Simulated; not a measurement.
# Mn2Ge: the cost of one run

Computed with an electronic-structure code (DFT PBE, scalar-relativistic, plane waves, PAW, unless a step's input says otherwise).

**1. The system as given**

Symmetry: I4/mmm, No. 139, tetragonal system. The conventional cell has a = 3.648 Å, b = 3.648 Å, c = 5.983 Å, α = 90.00°, β = 90.00°, γ = 90.00°. Mn (site symmetry 4mm) has 1 Mn at 1.11 Å as nearest neighbours. Ge (site symmetry 4/mmm) has 10 Mn at 2.44 to 2.64 Å as nearest neighbours.

As a file:

```
Mn Ge
1.0
    -1.82406    1.82406    2.99164
     1.82406   -1.82406    2.99164
     1.82406    1.82406   -2.99164
Mn Ge
2 1
Direct
  0.59300 0.59300 0.00000
  0.40700 0.40700 0.00000
  0.00000 0.00000 0.00000
```

(A quick probe on a coarse mesh, which set the mesh and smearing, is not shown.)

**3. A loose first relaxation**

Input file input.yaml:

```yaml
crystal:
  lattice:
    - [-1.8240585354, 1.8240585354, 2.9916435619]
    - [1.8240585354, -1.8240585354, 2.9916435619]
    - [1.8240585354, 1.8240585354, -2.9916435619]
  atoms:
    - { symbol: Mn, position: [0.593, 0.593, 0.0], spin: 0.17 }
    - { symbol: Mn, position: [0.407, 0.407, 0.0], spin: 0.17 }
    - { symbol: Ge, position: [0.0, 0.0, 0.0] }
basis:
  ecutwfc: 420
kpoints:
  mp_grid: { grid: [6, 6, 6] }
hamiltonian:
  xc: pbe
scf:
  occupations: { method: gaussian, width: 0.1 }
  lower_state_search: "off"
output:
  forces: true
  stress: true
  eigenvalues: true
  populations: true
magnetization:
  spin_polarized: true
relax:
  adjacent_minimum: "off"
  f_tol: 0.04
  max_steps: 70
  cell: { stress_tol: 0.4 }
```

Launch:

```bash
> dft run input.yaml --threads 1 --pin off --max-ram 2560MiB --backend cpu --events-out ev --progress --plain --runs-dir out
```

**Question.** How long does this run take on 1 thread of Arm Neoverse V1, shared host, and how much memory does it need?

About 2.8 min, with a peak of 0.38 GiB.
